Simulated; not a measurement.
# H2Se: the cost of one run

Computed with an electronic-structure code (reference: DFT PBE, plane waves, PAW, scalar-relativistic, no spin polarisation, unless a step's input says otherwise).

1 further run of the same task is left out (it didn't finish).

## Step 1: Starting point

It takes space group Fm-3m (No. 225, cubic). The conventional cell has a = 6.052 Å, b = 6.052 Å, c = 6.052 Å, α = 90.00°, β = 90.00°, γ = 90.00°. Around H (site symmetry -43m) lie 4 Se at 2.62 Å. Around Se (site symmetry m-3m) lie 8 H at 2.62 Å.

Structure file:

```
CELL_PARAMETERS angstrom
0.00000 3.02601 3.02601
3.02601 0.00000 3.02601
3.02601 3.02601 0.00000
ATOMIC_POSITIONS crystal
H 0.25000 0.25000 0.25000
H 0.75000 0.75000 0.75000
Se 0.00000 0.00000 0.00000
```

## Step 2: The reference run

Contents of input.yaml:

```yaml
crystal:
  lattice:
    - [0.0, 3.026006, 3.026006]
    - [3.026006, 0.0, 3.026006]
    - [3.026006, 3.026006, 0.0]
  atoms:
    - { symbol: H, position: [0.25, 0.25, 0.25] }
    - { symbol: H, position: [0.75, 0.75, 0.75] }
    - { symbol: Se, position: [0.0, 0.0, 0.0] }
  symmetry: { tolerance: 0.0003 }
kpoints:
  mp_grid: { grid: [5, 5, 5], shift: [0, 0, 0] }
magnetization:
  spin_polarized: false
scf:
  occupations: { method: methfessel_paxton, width: 0.1645 }
hamiltonian:
  pseudopotentials: { kind: paw }
  xc: pbe
basis:
  ecutwfc: 420
output:
  forces: true
  stress: true
  eigenvalues: true
relax:
  max_steps: 40
  cell: {}
```

Started as:

```bash
$ dft run input.yaml --threads 1 --pin off --max-ram 2560MiB --backend cpu --events-out ev --progress --plain --runs-dir out
```

Q: Estimate wall time and peak memory on 1 thread of Intel Xeon Platinum 8488C (Sapphire Rapids), shared host.

About 6.2 s, with a peak of 0.35 GiB.
